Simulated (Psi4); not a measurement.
# CsCl (SMILES [Cl][Cs]): U-mPW1B95/def2-TZVP (density fitting, core potential, ddPCM water)

What is the energy change on altering one bond length of CsCl at U-mPW1B95/def2-TZVP (density fitting, core potential, ddPCM water)? The job is set up through a Python script.

Program for the calculation: Psi4 1.11.

3 further runs of the same task are left out: 1 that didn't finish, 2 set aside as unsound or not needed.

## Step 1: The molecule

CsCl has 2 atoms, charge 0, and is taken as a singlet. As SMILES, `[Cl][Cs]`. The bond length is the measured one.

Bond lengths: Cl1–Cs2 2.906 Å.

## Step 2: Energy and one-electron properties at U-mPW1B95/def2-TZVP (density fitting, core potential, ddPCM water)

Contents of job.py:

```python
import psi4

psi4.set_memory(1600000000)
psi4.set_num_threads(1)
psi4.set_output_file('clcs.out', False)

m = psi4.geometry("""
0 1
Cl     0.00000000     0.00000000     0.00000000
Cs     0.00000000     0.00000000     5.49205812
units au
symmetry c1
no_reorient
no_com
""")

options = {'reference': 'uks', 'ddx': True, 'ddx_model': 'pcm', 'ddx_solvent': 'water', 'ddx_radii_set': 'uff'}
psi4.set_options(options)

e, wfn = psi4.energy('mpw1b95/def2-TZVP', return_wfn=True)
psi4.oeprop(wfn, 'WIBERG_LOWDIN_INDICES', 'DIPOLE', 'QUADRUPOLE', 'MULLIKEN_CHARGES')
print(f'total energy {e:.8f} hartree = {e * 27.211386:.5f} eV')
for k, v in sorted(psi4.core.scalar_variables().items()):
    print(f'{k:45s} {v:18.10f}')
```

The run is started by

```bash
$ python job.py
```

clcs.out:

```text
[...]
    !!!  WARNING: ECP capability is in beta. Please check occupations closely.  !!!
[...]
  Running in c1 symmetry.
[...]
  Nuclear repulsion =   27.858408752600745
[...]
  Multiplicity = 1
[...]
  Nalpha       = 13
  Nbeta        = 13
[...]
    Number of basis functions: 66
[...]
   @DF-UKS iter   1:  -480.42289254867489   -5.90993e-01   6.76100e-03 DIIS/ADIIS
[...]
   @DF-UKS iter  10:  -480.51242708310753   -9.64928e-09   2.32029e-07 DIIS
[...]
   @S^2 Observed:               -1.776356839E-14
[...]
    Orbital Energies [Eh]
    ---------------------
    Alpha Occupied:
       1A   -101.881381     2A     -9.499242     3A     -7.217149
       4A     -7.217149     5A     -7.217017     6A     -1.047055
       7A     -0.746741     8A     -0.514647     9A     -0.514647
      10A     -0.512921    11A     -0.276529    12A     -0.276529
      13A     -0.270908
    Alpha Virtual:
      14A     -0.062499    15A      0.012825    16A      0.059316
      17A      0.060488    18A      0.060488    19A      0.079430
      20A      0.079830    21A      0.091892    22A      0.091892
      23A      0.126890    24A      0.206847    25A      0.228772
[...]
  @DF-UKS Final Energy:  -480.51242708310753
   => Energetics <=
    Nuclear Repulsion Energy =             27.8584087526007451
    One-Electron Energy =                -727.2983274064617945
    Two-Electron Energy =                 241.0890778739602069
    DFT Exchange-Correlation Energy =     -22.1076721555013158
    Empirical Dispersion Energy =           0.0000000000000000
    VV10 Nonlocal Energy =                  0.0000000000000000
    DD Solvation Energy =                 -0.0539141477054544
    Total Energy =                       -480.5124270831075250
[...]
 Multipole Moments:
 ------------------------------------------------------------------------------------
     Multipole            Electronic (a.u.)      Nuclear  (a.u.)        Total (a.u.)
 ------------------------------------------------------------------------------------
 L = 1.  Multiply by 2.5417464519 to convert [e a0] to [Debye]
 Dipole X            :         -0.0000000            0.0000000           -0.0000000
 Dipole Y            :          0.0000000            0.0000000            0.0000000
 Dipole Z            :        -44.5090899           49.4285231            4.9194331
 Magnitude           :                                                    4.9194331
 L = 2.  Multiply by 1.3450342976 to convert [e a0^2] to [Debye ang]
 Quadrupole XX       :        -24.3685854            0.0000000          -24.3685854
 Quadrupole XY       :         -0.0000000            0.0000000           -0.0000000
[...]
  Mulliken Charges: (a.u.)
   Center  Symbol    Alpha    Beta     Spin     Total
       1    CL     8.92587  8.92587 -0.00000 -0.85174
       2    CS     4.07413  4.07413  0.00000  0.85174
   Total alpha = 13.00000, Total beta = 13.00000, Total charge = -0.00000
  Wiberg Bond Indices using Orthogonal Lowdin Orbitals:
  Total Bond Index:
  Irrep: 1 Size: 2 x 2
                 1                   2
[...]
```

On the terminal:

```text
total energy -480.51242708 hartree = -13075.40913 eV
CURRENT ENERGY                                   -480.5124270831
CURRENT REFERENCE ENERGY                         -480.5124270831
DD SOLVATION ENERGY                                -0.0539141477
DFT FUNCTIONAL TOTAL ENERGY                      -480.4585129354
DFT TOTAL ENERGY                                 -480.4585129354
DFT VV10 ENERGY                                     0.0000000000
DFT XC ENERGY                                     -22.1076721555
GRID ELECTRONS ALPHA                               13.0000081066
GRID ELECTRONS BETA                                13.0000081066
GRID ELECTRONS TOTAL                               26.0000162132
NUCLEAR REPULSION ENERGY                           27.8584087526
ONE-ELECTRON ENERGY                              -727.2983274065
PCM POLARIZATION ENERGY                             0.0000000000
PE ENERGY                                           0.0000000000
SCF ITERATION ENERGY                             -480.5124270831
SCF ITERATIONS                                     10.0000000000
SCF TOTAL ENERGY                                 -480.5124270831
TWO-ELECTRON ENERGY                               241.0890778740
XC GRID RADIAL POINTS                              75.0000000000
XC GRID SPHERICAL POINTS                          302.0000000000
XC GRID TOTAL POINTS                            43443.0000000000
```

Run time: 7.2 s. Hardware: 1 thread of Intel Xeon Platinum 8375C at 2.90GHz (Ice Lake), shared host; peak memory 0.38 GiB.

Atomic charges (e):

| atom | Mulliken |
| --- | --- |
| Cl1 | -0.852 |
| Cs2 | +0.852 |

## Step 3: The distorted shape, same level

Contents of clcs.xyz:

```xyz
2
ClCs
Cl     0.048068     0.106264     0.183188
Cs     0.130654     0.108913     2.893387
```

Contents of job.py:

```python
import psi4

psi4.set_memory(1600000000)
psi4.set_num_threads(1)
psi4.set_output_file('output.dat', False)

with open('clcs.xyz') as f:
    atoms = ''.join(f.readlines()[2:])
molecule = psi4.geometry('0 1\n' + atoms + 'symmetry c1\nno_reorient\nno_com')

psi4.set_options({
    'reference': 'uks',
    'ddx': True,
    'ddx_model': 'pcm',
    'ddx_solvent': 'water',
    'ddx_radii_set': 'uff',
})

result, w = psi4.energy('mpw1b95/def2-TZVP', molecule=molecule, return_wfn=True)
psi4.oeprop(w, 'WIBERG_LOWDIN_INDICES', 'DIPOLE', 'QUADRUPOLE', 'MULLIKEN_CHARGES', title='MPW1B95')
print('E =', round(result, 9))
for k, v in sorted(psi4.core.scalar_variables().items()):
    print(f'{k:45s} {v:18.10f}')
```

The run is started by

```bash
$ python job.py
```

output.dat, cut to the lines that bear on the results:

```text
[...]
    !!!  WARNING: ECP capability is in beta. Please check occupations closely.  !!!
[...]
  Running in c1 symmetry.
[...]
  Nuclear repulsion =   29.859988401485989
[...]
  Multiplicity = 1
[...]
  Nalpha       = 13
  Nbeta        = 13
[...]
    Number of basis functions: 66
[...]
   @DF-UKS iter   1:  -480.40642060383317   -5.37878e-01   6.87708e-03 DIIS/ADIIS
[...]
   @DF-UKS iter   7:  -480.49940153637522   -7.22921e-08   9.21875e-07 DIIS
[...]
   @S^2 Observed:                8.881784197E-15
[...]
  @DF-UKS Final Energy:  -480.49940153637522
   => Energetics <=
    Nuclear Repulsion Energy =             29.8599884014859889
    One-Electron Energy =                -731.1612917998131707
    Two-Electron Energy =                 242.9711822485616608
    DFT Exchange-Correlation Energy =     -22.1237848822943270
    Empirical Dispersion Energy =           0.0000000000000000
    VV10 Nonlocal Energy =                  0.0000000000000000
    DD Solvation Energy =                 -0.0454955043153681
    Total Energy =                       -480.4994015363751600
[...]
 Multipole Moments:
 ------------------------------------------------------------------------------------
     Multipole            Electronic (a.u.)      Nuclear  (a.u.)        Total (a.u.)
 ------------------------------------------------------------------------------------
 L = 1.  Multiply by 2.5417464519 to convert [e a0] to [Debye]
 Dipole X            :         -3.6333722            3.7663035            0.1329313
 Dipole Y            :         -5.2618436            5.2661092            0.0042657
 Dipole Z            :        -50.6953982           55.0943586            4.3989604
 Magnitude           :                                                    4.4009705
 L = 2.  Multiply by 1.3450342976 to convert [e a0^2] to [Debye ang]
 Quadrupole XX       :        -24.9303394            0.6889058          -24.2414336
 Quadrupole XY       :         -0.7396165            0.7674345            0.0278180
[...]
  Mulliken Charges: (a.u.)
   Center  Symbol    Alpha    Beta     Spin     Total
       1    CL     8.92012  8.92012 -0.00000 -0.84024
       2    CS     4.07988  4.07988 -0.00000  0.84024
   Total alpha = 13.00000, Total beta = 13.00000, Total charge =  0.00000
  Wiberg Bond Indices using Orthogonal Lowdin Orbitals:
  Total Bond Index:
  Irrep: 1 Size: 2 x 2
                 1                   2
[...]
```

Standard output:

```text
E = -480.499401536
CURRENT ENERGY                                   -480.4994015364
CURRENT REFERENCE ENERGY                         -480.4994015364
DD SOLVATION ENERGY                                -0.0454955043
DFT FUNCTIONAL TOTAL ENERGY                      -480.4539060321
DFT TOTAL ENERGY                                 -480.4539060321
DFT VV10 ENERGY                                     0.0000000000
DFT XC ENERGY                                     -22.1237848823
GRID ELECTRONS ALPHA                               13.0000091382
GRID ELECTRONS BETA                                13.0000091382
GRID ELECTRONS TOTAL                               26.0000182764
NUCLEAR REPULSION ENERGY                           29.8599884015
ONE-ELECTRON ENERGY                              -731.1612917998
PCM POLARIZATION ENERGY                             0.0000000000
PE ENERGY                                           0.0000000000
SCF ITERATION ENERGY                             -480.4994015364
SCF ITERATIONS                                      7.0000000000
SCF TOTAL ENERGY                                 -480.4994015364
TWO-ELECTRON ENERGY                               242.9711822486
XC GRID RADIAL POINTS                              75.0000000000
XC GRID SPHERICAL POINTS                          302.0000000000
XC GRID TOTAL POINTS                            43421.0000000000
```

It took 5.7 s on 1 thread of Intel Xeon Platinum 8375C at 2.90GHz (Ice Lake), shared host; peak memory 0.38 GiB.

Atomic charges (e):

| atom | Mulliken |
| --- | --- |
| Cl1 | -0.840 |
| Cs2 | +0.840 |

## Step 4: Outcome

At U-mPW1B95/def2-TZVP (density fitting, core potential, ddPCM water):

```
                                                           quantity          value
                                          first shape: total energy  -480.51243 Eh
                                         first shape: dipole moment        12.50 D
                                           first shape: HOMO energy       -7.37 eV
                                           first shape: LUMO energy       -1.70 eV
                                         first shape: HOMO–LUMO gap        5.67 eV
                            first shape: solvent term in the energy  -141.6 kJ/mol
                                      distorted shape: total energy  -480.49940 Eh
                                     distorted shape: dipole moment        11.19 D
                                       distorted shape: HOMO energy       -7.22 eV
                                       distorted shape: LUMO energy        0.00 eV
                                     distorted shape: HOMO–LUMO gap        7.22 eV
                        distorted shape: solvent term in the energy  -119.4 kJ/mol
energy change with the Cl1–Cs2 bond shortened from 2.906 to 2.711 Å       0.354 eV
```

What this shows: With the Cl1–Cs2 bond shortened from 2.906 to 2.711 Å the energy rises by 0.35 eV (8.2 kcal/mol). The first shape isn't relaxed at this level, so the change isn't measured from a minimum.
